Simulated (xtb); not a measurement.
# BGeNH6 (SMILES N[BH][GeH3]) at 6 levels

Aim: a comparison of 6 runs (GFN2-xTB) of BGeNH6. 

The calculation is run with xtb 6.7.1 later snapshot.

1 further run of the same task is left out (set aside as unsound or not needed).

## (1) The molecule

BGeNH6 has 9 atoms, charge 0, and is taken as a singlet. SMILES: `N[BH][GeH3]`. The shape comes from GFN2-xTB, which is rough for such elements, and wasn't checked as a minimum.

Bond lengths: N1–B2 1.375 Å, B2–Ge3 2.014 Å, N1–H4 1.008 Å, N1–H5 1.008 Å, B2–H6 1.172 Å, Ge3–H7 1.501 Å, Ge3–H8 1.506 Å, Ge3–H9 1.500 Å. Some angles: N1–B2–Ge3 119.4°, N1–B2–H6 118.0°, Ge3–B2–H6 122.7°, B2–N1–H4 123.1°, B2–N1–H5 124.5°, B2–Ge3–H7 116.4°, B2–Ge3–H8 115.5°, B2–Ge3–H9 117.2°, H4–N1–H5 112.4°, H7–Ge3–H8 101.9°.

## (2) A single-point energy at GFN2-xTB (ALPB acetonitrile) (run 1)

Input file coord:

```
$coord
     -1.447568005986      1.442692512584     -2.336854222973  n
      0.091840689657      1.606342794977     -0.250898937567  b
      0.947565370671     -1.553468258010      1.691682826765  ge
     -2.189871325000     -0.198931469139     -2.957383590517  h
     -1.960647546083      2.924256691552     -3.417569696386  h
      0.862584386847      3.604180151192      0.316755893010  h
      3.639461337939     -2.433608200554      1.544681031530  h
     -0.477420408125     -3.890020124803      0.914495163490  h
      0.534074397342     -1.501444097799      4.495072635386  h
$end
```

Started as:

```
xtb coord --gfn 2 --chrg 0 --uhf 0 --alpb acetonitrile --scc --parallel 1 > out.txt 2> xtb.err
```

The program printed:

```text
[...]
      * Solvation model:               ALPB
        Solvent                        acetonitrile
[...]
        Solvent mass                       4.1050E+01 g/mol
[...]
          :  # basis functions                  24          :
[...]
          :  # electrons                        18          :
[...]
          :  Hamiltonian                  GFN2-xTB          :
[...]
          :  net charge                          0          :
          :  unpaired electrons                  0          :
[...]
         ::                     SUMMARY                     ::
         :::::::::::::::::::::::::::::::::::::::::::::::::::::
         :: total energy              -9.156938005829 Eh    ::
         :: w/o Gsasa/hb/shift        -9.150350764491 Eh    ::
         :: gradient norm              0.006900189094 Eh/a0 ::
         :: HOMO-LUMO gap              4.568800381858 eV    ::
         ::.................................................::
         :: SCC energy                -9.255919173812 Eh    ::
         :: -> isotropic ES            0.030689791510 Eh    ::
         :: -> anisotropic ES          0.002987460613 Eh    ::
         :: -> anisotropic XC          0.003421337290 Eh    ::
         :: -> dispersion             -0.003897957195 Eh    ::
         :: -> Gsolv                  -0.009389155304 Eh    ::
         ::    -> Gelec               -0.002801913966 Eh    ::
         ::    -> Gsasa               -0.009422167128 Eh    ::
         ::    -> Ghb                 -0.002363728962 Eh    ::
         ::    -> Gshift               0.005198654751 Eh    ::
[...]
          | TOTAL ENERGY               -9.156938005829 Eh   |
          | GRADIENT NORM               0.006900189094 Eh/α |
          | HOMO-LUMO GAP               4.568800381858 eV   |
           -------------------------------------------------
[...]
```

Standard error:

```text
normal termination of xtb
```

Wall time 0.017 s (1 thread of Arm Neoverse V2, shared host).

## (3) The energy at GFN2-xTB (ALPB chcl3) (run 2)

Input file .CHRG:

```
0
```

Input file .UHF:

```
0
```

coord is that of step 2.

Started as:

```
xtb coord --alpb chcl3 --scc --parallel 1 > xtb.out
```

The program printed:

```text
* xtb version 6.7.1
[...]
      * Solvation model:               ALPB
        Solvent                        chcl3
[...]
        Solvent mass                       1.1938E+02 g/mol
[...]
          :  # basis functions                  24          :
[...]
          :  # electrons                        18          :
[...]
          :  Hamiltonian                  GFN2-xTB          :
[...]
          :  net charge                          0          :
          :  unpaired electrons                  0          :
[...]
         ::                     SUMMARY                     ::
         :::::::::::::::::::::::::::::::::::::::::::::::::::::
         :: total energy              -9.156829410230 Eh    ::
         :: w/o Gsasa/hb/shift        -9.150595572697 Eh    ::
         :: gradient norm              0.004553914460 Eh/a0 ::
         :: HOMO-LUMO gap              4.545620859676 eV    ::
         ::.................................................::
         :: SCC energy                -9.255810578213 Eh    ::
         :: -> isotropic ES            0.028908627862 Eh    ::
         :: -> anisotropic ES          0.003128820321 Eh    ::
         :: -> anisotropic XC          0.003480385333 Eh    ::
         :: -> dispersion             -0.003856277531 Eh    ::
         :: -> Gsolv                  -0.008585851725 Eh    ::
         ::    -> Gelec               -0.002352014193 Eh    ::
         ::    -> Gsasa               -0.010124856776 Eh    ::
         ::    -> Ghb                  0.000000000000 Eh    ::
         ::    -> Gshift               0.003891019244 Eh    ::
[...]
          | TOTAL ENERGY               -9.156829410230 Eh   |
          | GRADIENT NORM               0.004553914460 Eh/α |
          | HOMO-LUMO GAP               4.545620859676 eV   |
           -------------------------------------------------
[...]
```

Standard error:

```text
normal termination of xtb
```

Wall time 0.017 s (1 thread of Arm Neoverse V2, shared host).

Runs 3 to 5 aren't shown in full; the table further down has their settings and results.

## (4) The energy at GFN2-xTB (ALPB hexane) (run 6)

coord is that of step 3.

Started as:

```
xtb coord --alpb hexane --gfn 2 -c 0 --parallel 1 > xtb.out 2> xtb.err
```

The program printed:

```text
* xtb version 6.7.1
[...]
      * Solvation model:               ALPB
        Solvent                        hexane
[...]
        Solvent mass                       8.6180E+01 g/mol
[...]
          :  # basis functions                  24          :
[...]
          :  # electrons                        18          :
[...]
          :  Hamiltonian                  GFN2-xTB          :
[...]
          :  net charge                          0          :
          :  unpaired electrons                  0          :
[...]
         ::                     SUMMARY                     ::
         :::::::::::::::::::::::::::::::::::::::::::::::::::::
         :: total energy              -9.154994042724 Eh    ::
         :: w/o Gsasa/hb/shift        -9.150196547154 Eh    ::
         :: gradient norm              0.003003572669 Eh/a0 ::
         :: HOMO-LUMO gap              4.524599525770 eV    ::
         ::.................................................::
         :: SCC energy                -9.253975210707 Eh    ::
         :: -> isotropic ES            0.028745694496 Eh    ::
         :: -> anisotropic ES          0.003173992115 Eh    ::
         :: -> anisotropic XC          0.003497759328 Eh    ::
         :: -> dispersion             -0.003844363036 Eh    ::
         :: -> Gsolv                  -0.006535486459 Eh    ::
         ::    -> Gelec               -0.001737990889 Eh    ::
         ::    -> Gsasa               -0.009610851390 Eh    ::
         ::    -> Ghb                  0.000000000000 Eh    ::
         ::    -> Gshift               0.004813355820 Eh    ::
[...]
          | TOTAL ENERGY               -9.154994042724 Eh   |
          | GRADIENT NORM               0.003003572669 Eh/α |
          | HOMO-LUMO GAP               4.524599525770 eV   |
           -------------------------------------------------
[...]
```

Standard error:

```text
normal termination of xtb
```

Wall time 0.022 s (1 thread of Arm Neoverse V2, shared host).

## (5) All runs side by side

| run | level | energy (Eh) | dipole moment (D) | HOMO energy (eV) | LUMO energy (eV) | wall time |
| --- | --- | --- | --- | --- | --- | --- |
| 1 | GFN2-xTB (ALPB acetonitrile) | -9.156938 | 4.23 | -10.50 | -5.93 | 0.017 s |
| 2 | GFN2-xTB (ALPB chcl3) | -9.156829 | 4.06 | -10.48 | -5.93 | 0.017 s |
| 3 | GFN2-xTB (ALPB ethanol) | -9.158836 | 4.30 | -10.50 | -5.92 | 0.022 s |
| 4 | GFN2-xTB (ALPB ethylacetate) | -9.157643 | 4.13 | -10.46 | -5.91 | 0.017 s |
| 5 | GFN2-xTB (ALPB furane) | -9.156384 | 4.03 | -10.44 | -5.90 | 0.018 s |
| 6 | GFN2-xTB (ALPB hexane) | -9.154994 | 3.94 | -10.42 | -5.89 | 0.022 s |

## (6) Results

| quantity | value |
| --- | --- |
| run 6: total energy | -9.15499 Eh |
| run 6: dipole moment | 3.94 D |
| run 6: HOMO energy | -10.42 eV |
| run 6: LUMO energy | -5.89 eV |
| run 6: HOMO–LUMO gap | 4.52 eV |
| run 6: dispersion energy | -10.09 kJ/mol |
| run 6: solvent term in the energy | -17.2 kJ/mol |
| run 6: mean polarisability (D4 model) | 55.7 bohr³ |

**Reading.** Over the runs the total energy spans 0.105 eV. All runs together took 0.11 s, the longest 0.022 s.
